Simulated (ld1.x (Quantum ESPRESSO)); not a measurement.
# Nickel: generating and testing a PAW potential

Do these settings give a usable potential? It is generated, then checked for transferability, scattering, ghosts and hardness.

Program: ld1.x (Quantum ESPRESSO) 7.5. Reference atom: PBEsol, scalar-relativistic, spherical and spin-unpolarised. All values are calculated.

## 1. The design

Typed settings, in words:

| Property | Result |
| --- | --- |
| element | nickel (Ni, Z = 28) |
| type | PAW |
| frozen core | [Ne] 3s2 |
| valence charge | 16 |
| reference configuration | 3p6 3d8 4s2 4p0 |
| partial waves | 4s (bound): rcut 2.05, rcutus 2.30 bohr; 4s channel at 0.1 Ry: rcut 2.05, rcutus 2.30 bohr; 3p (bound): rcut 1.10, rcutus 1.30 bohr; 4p (bound, empty): rcut 1.10, rcutus 1.30 bohr; 3d (bound): rcut 1.55, rcutus 1.85 bohr; 3d channel at -0.15 Ry: rcut 1.55, rcutus 1.85 bohr |
| local potential | all-electron potential smoothed inside 1.65 bohr (lloc = -1) |
| core correction | not asked for |
| augmentation charge | BG, radius 1.15 bohr |

The nodes and maxima of the atom's own shells, from an earlier all-electron run, set the scale for the radii.

All-electron outer shells of the reference configuration (PBEsol, scalar-relativistic, ld1.x):

| shell | level (eV) | outermost node (bohr) | outermost maximum (bohr) |
| --- | --- | --- | --- |
| 2p | -844.17 | – | 0.16 |
| 3s | -110.78 | 0.30 | 0.64 |
| 3p | -71.25 | 0.27 | 0.65 |
| 3d | -8.90 | – | 0.63 |
| 4s | -5.66 | 0.92 | 2.24 |
| 4p | -1.19 | 1.00 | 3.14 |

## 2. The generation run

Ni.in

```
 &input
   title='Ni', zed=28., rel=1, dft='PBESOL', iswitch=3,
   config='[Ar] 3d8 4s2 4p0',
   nld=3, rlderiv=2.50, eminld=-7.0, emaxld=5.0, deld=0.02
 /
 &inputp
   pseudotype=3, lpaw=.true., tm=.true., lloc=-1, rcloc=1.65,
   nlcc=.false.,
   which_augfun='BG', rmatch_augfun=1.15,
   file_pseudopw='Ni.UPF', file_wfcaegen='ae.wfc', file_wfcncgen='nc.wfc', file_beta='beta', file_chi='chi', file_wfcusgen='us.wfc'
 /
6
4S  1  0   2.00   0.00  2.05  2.30  0.0
4S  1  0   0.00   0.10  2.05  2.30  0.0
3P  2  1   6.00   0.00  1.10  1.30  0.0
4P  3  1   0.00   0.00  1.10  1.30  0.0
3D  3  2   8.00   0.00  1.55  1.85  0.0
3D  3  2   0.00  -0.15  1.55  1.85  0.0
 &test
   configts(1)='3p6 3d8 4s2 4p0'
 /
```

Run with:

```
$ ld1.x < Ni.in > Ni.out
```

What the program wrote to Ni.out (without the banner and most projector matrices):

```text
     Program LD1 v.7.5
     --------------------------- All-electron run ----------------------------

     Ni
     scalar relativistic calculation

     atomic number is 28.00
     dft =PBESOL   lsd =0 sic =0 latt =0  beta=0.20 tr2=1.0E-14
     Exchange-correlation= PBESOL
                           (   1   4  10   8   0   0   0)
     mesh =1195 r(mesh) =  98.77016 a.u. xmin = -7.00 dx = 0.01250
     1 Ry =  13.60569312 eV, c = 137.03599908

     n l     nl                  e(Ry)          e(Ha)          e(eV)
     1 0     1S 1( 2.00)      -603.0081      -301.5041     -8204.3437
     2 0     2S 1( 2.00)       -72.0919       -36.0459      -980.8602
     2 1     2P 1( 6.00)       -62.0452       -31.0226      -844.1684
     3 0     3S 1( 2.00)        -8.1420        -4.0710      -110.7772
     3 1     3P 1( 6.00)        -5.2371        -2.6186       -71.2545
     3 2     3D 1( 8.00)        -0.6542        -0.3271        -8.9004
     4 0     4S 1( 2.00)        -0.4162        -0.2081        -5.6621
     4 1     4P 1( 0.00)        -0.0876        -0.0438        -1.1922

     final scf error:  5.1E-15 reached in  39 iterations

     Etot =   -3038.473244 Ry,   -1519.236622 Ha,  -41340.534517 eV

     Ekin =    3080.334450 Ry,    1540.167225 Ha,   41910.085242 eV
     Encl =   -7295.645835 Ry,   -3647.822917 Ha,  -99262.318363 eV
     Eh   =    1300.641018 Ry,     650.320509 Ha,   17696.122551 eV
     Exc  =    -123.802877 Ry,     -61.901438 Ha,   -1684.423945 eV

     normalization and overlap integrals

     s(1S/1S) =  1.000000  <r> =   0.0541  <r2> =    0.0039  r(max) =   0.0353
     s(2S/2S) =  1.000000  <r> =   0.2451  <r2> =    0.0709  r(max) =   0.2055
     s(2P/2P) =  1.000000  <r> =   0.2154  <r2> =    0.0570  r(max) =   0.1641
     s(3S/3S) =  1.000000  <r> =   0.7406  <r2> =    0.6339  r(max) =   0.6410
     s(3P/3P) =  1.000000  <r> =   0.7790  <r2> =    0.7171  r(max) =   0.6491
     s(3D/3D) =  1.000000  <r> =   1.0113  <r2> =    1.3894  r(max) =   0.6252
     s(4S/4S) =  1.000000  <r> =   2.7945  <r2> =    9.1358  r(max) =   2.2374
     s(4P/4P) =  1.000000  <r> =   4.3319  <r2> =   22.9842  r(max) =   3.1355

     ------------------------ End of All-electron run ------------------------

     --------------------- Generating PAW atomic setup --------------------

      Generating local potential from pseudized AE potential:
      Matching radius rcloc =   1.6500

      Local pseudo, rcloc= 1.637 Estimated cut-off energy=     9.24 Ry

      Computing core charge for PAW:

       r > 0.35 : true rho core
       r < 0.35 : rho core = a sin(br)/r    a=  59.57  b=   7.35

      Integrated core pseudo-charge :   5.76
      Wfc-us  4S rcutus= 2.323  Estimated cut-off energy=     8.32 Ry
      Wfc-us  4S rcutus= 2.323  Estimated cut-off energy=     9.24 Ry
      Wfc-us  3P rcutus= 1.307  Estimated cut-off energy=    49.43 Ry
      Wfc-us  4P rcutus= 1.307  Estimated cut-off energy=    92.55 Ry
      Wfc-us  3D rcutus= 1.855  Estimated cut-off energy=    34.28 Ry
      Wfc-us  3D rcutus= 1.855  Estimated cut-off energy=    52.12 Ry

     Required augmentation: BG   radius:    1.150000
     Message from routine us2paw:
     WARNING: using Bloechl style augmentation functions is not a good idea, as analytical overlap are not implemented in pwscf: use BESSEL or GAUSS instead.
     Message from routine us2paw:
     WARNING: using Bloechl style augmentation functions is not a good idea, as analytical overlap are not implemented in pwscf: use BESSEL or GAUSS instead.
     Message from routine us2paw:
     WARNING: using Bloechl style augmentation functions is not a good idea, as analytical overlap are not implemented in pwscf: use BESSEL or GAUSS instead.
     Message from routine us2paw:
     WARNING: using Bloechl style augmentation functions is not a good idea, as analytical overlap are not implemented in pwscf: use BESSEL or GAUSS instead.
     [... 1 repeated line left out ...]
     WARNING: using Bloechl style augmentation functions is not a good idea, as analytical overlap are not implemented in pwscf: use BESSEL or GAUSS instead.
     [... 1 repeated line left out ...]
     WARNING: using Bloechl style augmentation functions is not a good idea, as analytical overlap are not implemented in pwscf: use BESSEL or GAUSS instead.
     [... 1 repeated line left out ...]
     WARNING: using Bloechl style augmentation functions is not a good idea, as analytical overlap are not implemented in pwscf: use BESSEL or GAUSS instead.
     [... 1 repeated line left out ...]
     WARNING: using Bloechl style augmentation functions is not a good idea, as analytical overlap are not implemented in pwscf: use BESSEL or GAUSS instead.
     [... 1 repeated line left out ...]
     WARNING: using Bloechl style augmentation functions is not a good idea, as analytical overlap are not implemented in pwscf: use BESSEL or GAUSS instead.
     [... 1 repeated line left out ...]
     WARNING: using Bloechl style augmentation functions is not a good idea, as analytical overlap are not implemented in pwscf: use BESSEL or GAUSS instead.
     [... 1 repeated line left out ...]
     WARNING: using Bloechl style augmentation functions is not a good idea, as analytical overlap are not implemented in pwscf: use BESSEL or GAUSS instead.
     [... 1 repeated line left out ...]
     WARNING: using Bloechl style augmentation functions is not a good idea, as analytical overlap are not implemented in pwscf: use BESSEL or GAUSS instead.
     [... 1 repeated line left out ...]
     WARNING: using Bloechl style augmentation functions is not a good idea, as analytical overlap are not implemented in pwscf: use BESSEL or GAUSS instead.
     [... 1 repeated line left out ...]
     WARNING: using Bloechl style augmentation functions is not a good idea, as analytical overlap are not implemented in pwscf: use BESSEL or GAUSS instead.
     [... 1 repeated line left out ...]
     WARNING: using Bloechl style augmentation functions is not a good idea, as analytical overlap are not implemented in pwscf: use BESSEL or GAUSS instead.
     [... 1 repeated line left out ...]
     WARNING: using Bloechl style augmentation functions is not a good idea, as analytical overlap are not implemented in pwscf: use BESSEL or GAUSS instead.
     [... 1 repeated line left out ...]
     WARNING: using Bloechl style augmentation functions is not a good idea, as analytical overlap are not implemented in pwscf: use BESSEL or GAUSS instead.
     [... 1 repeated line left out ...]
     WARNING: using Bloechl style augmentation functions is not a good idea, as analytical overlap are not implemented in pwscf: use BESSEL or GAUSS instead.
     [... 1 repeated line left out ...]
     WARNING: using Bloechl style augmentation functions is not a good idea, as analytical overlap are not implemented in pwscf: use BESSEL or GAUSS instead.
     [... 1 repeated line left out ...]
     WARNING: using Bloechl style augmentation functions is not a good idea, as analytical overlap are not implemented in pwscf: use BESSEL or GAUSS instead.
     [... 1 repeated line left out ...]
     WARNING: using Bloechl style augmentation functions is not a good idea, as analytical overlap are not implemented in pwscf: use BESSEL or GAUSS instead.
     [... 1 repeated line left out ...]
     WARNING: using Bloechl style augmentation functions is not a good idea, as analytical overlap are not implemented in pwscf: use BESSEL or GAUSS instead.
     [... 1 repeated line left out ...]
     WARNING: using Bloechl style augmentation functions is not a good idea, as analytical overlap are not implemented in pwscf: use BESSEL or GAUSS instead.
     [... 1 repeated line left out ...]
     WARNING: using Bloechl style augmentation functions is not a good idea, as analytical overlap are not implemented in pwscf: use BESSEL or GAUSS instead.
     [... 1 repeated line left out ...]
     WARNING: using Bloechl style augmentation functions is not a good idea, as analytical overlap are not implemented in pwscf: use BESSEL or GAUSS instead.
     [... 1 repeated line left out ...]
     WARNING: using Bloechl style augmentation functions is not a good idea, as analytical overlap are not implemented in pwscf: use BESSEL or GAUSS instead.
     Gaussians generated with zeta:    23.396148

     Estimated PAW energy = -345.934761 Ryd

     The PAW screened D coefficients
     0.98581     0.88195     0.00000     0.00000     0.00000     0.00000
     0.88195     0.79016     0.00000     0.00000     0.00000     0.00000
     0.00000     0.00000    -5.62069    -0.87885     0.00000     0.00000
     0.00000     0.00000    -0.87885    -0.51805     0.00000     0.00000
     0.00000     0.00000     0.00000     0.00000    -1.32174    -0.71289
     0.00000     0.00000     0.00000     0.00000    -0.71289    -0.45130

     The PAW descreened D coefficients (US)
    -4.33275    -3.88178     0.00000     0.00000     0.00000     0.00000
    -3.88178    -3.48030     0.00000     0.00000     0.00000     0.00000
     0.00000     0.00000     7.63515    -1.99790     0.00000     0.00000
     0.00000     0.00000    -1.99790    -1.54535     0.00000     0.00000
     0.00000     0.00000     0.00000     0.00000    24.86205    13.12139
     0.00000     0.00000     0.00000     0.00000    13.12139     6.85325

     ------------------- End of pseudopotential generation -------------------

     [... the all-electron block is printed once more ...]


     Computing logarithmic derivative in   2.48821
     Computing logarithmic derivative in   2.48821
     Computing the partial wave expansion
     R is outside the sphere for l=    0 j= 0.00
     R is outside the sphere for l=    0 j= 0.00
     R is outside the sphere for l=    1 j= 0.00
     R is outside the sphere for l=    1 j= 0.00
     R is outside the sphere for l=    2 j= 0.00
     R is outside the sphere for l=    2 j= 0.00

     ---------------------- Testing the pseudopotential ----------------------

     Ni
     scalar relativistic calculation

     atomic number is 28.00   valence charge is 16.00
     dft = SLA  PW   PSX  PSC   lsd =0 sic =0 latt =0  beta=0.20 tr2=1.0E-14
     mesh =1195 r(mesh) =  98.77016 xmin = -7.00 dx = 0.01250

     n l     nl             e AE (Ry)        e PS (Ry)    De AE-PS (Ry)
     2 1     3P   1( 6.00)       -5.23711       -5.23709       -0.00001
     3 2     3D   1( 8.00)       -0.65417       -0.65416       -0.00001
     1 0     4S   1( 2.00)       -0.41616       -0.41616        0.00000
     3 1     4P   1( 0.00)       -0.08762       -0.08762       -0.00000

     eps = 6.4E-15  iter =  6

     Etot =   -3038.473244 Ry,   -1519.236622 Ha,  -41340.534517 eV
     Etotps =  -345.934749 Ry,    -172.967375 Ha,   -4706.682041 eV

     Ekin =     316.703460 Ry,     158.351730 Ha,    4308.970088 eV
     Encl =    -764.620109 Ry,    -382.310055 Ha,  -10403.186560 eV
     Ehrt =     225.784794 Ry,     112.892397 Ha,    3071.958617 eV
     Ecxc =    -123.802894 Ry,     -61.901447 Ha,   -1684.424185 eV

     ---------------------- End of pseudopotential test ----------------------
```

Wall time 2.7 s (1 thread of Neoverse-V2, shared host). This counts the later configuration tests of the new file too.

Partial waves on a coarse radial grid (AE all-electron, PS pseudo):

```tsv
r (bohr)	4s AE	4s PS
0.115	0.1203	0.0496
0.230	0.1112	0.0991
0.345	-0.0970	0.1480
0.460	-0.2429	0.1963
0.575	-0.2747	0.2437
0.690	-0.2204	0.2898
0.805	-0.1187	0.3345
0.920	0.0014	0.3774
1.035	0.1220	0.4183
1.150	0.2335	0.4568
1.265	0.3313	0.4925
1.380	0.4140	0.5253
1.495	0.4817	0.5547
1.610	0.5355	0.5805
1.725	0.5769	0.6023
1.840	0.6072	0.6200
1.955	0.6279	0.6334
2.070	0.6405	0.6422
2.185	0.6461	0.6463
2.300	0.6458	0.6458
2.415	0.6405	0.6405
2.530	0.6312	0.6312
2.645	0.6186	0.6186
2.760	0.6033	0.6033
2.875	0.5859	0.5859
2.990	0.5668	0.5668
```

[end of part 1 of 2]
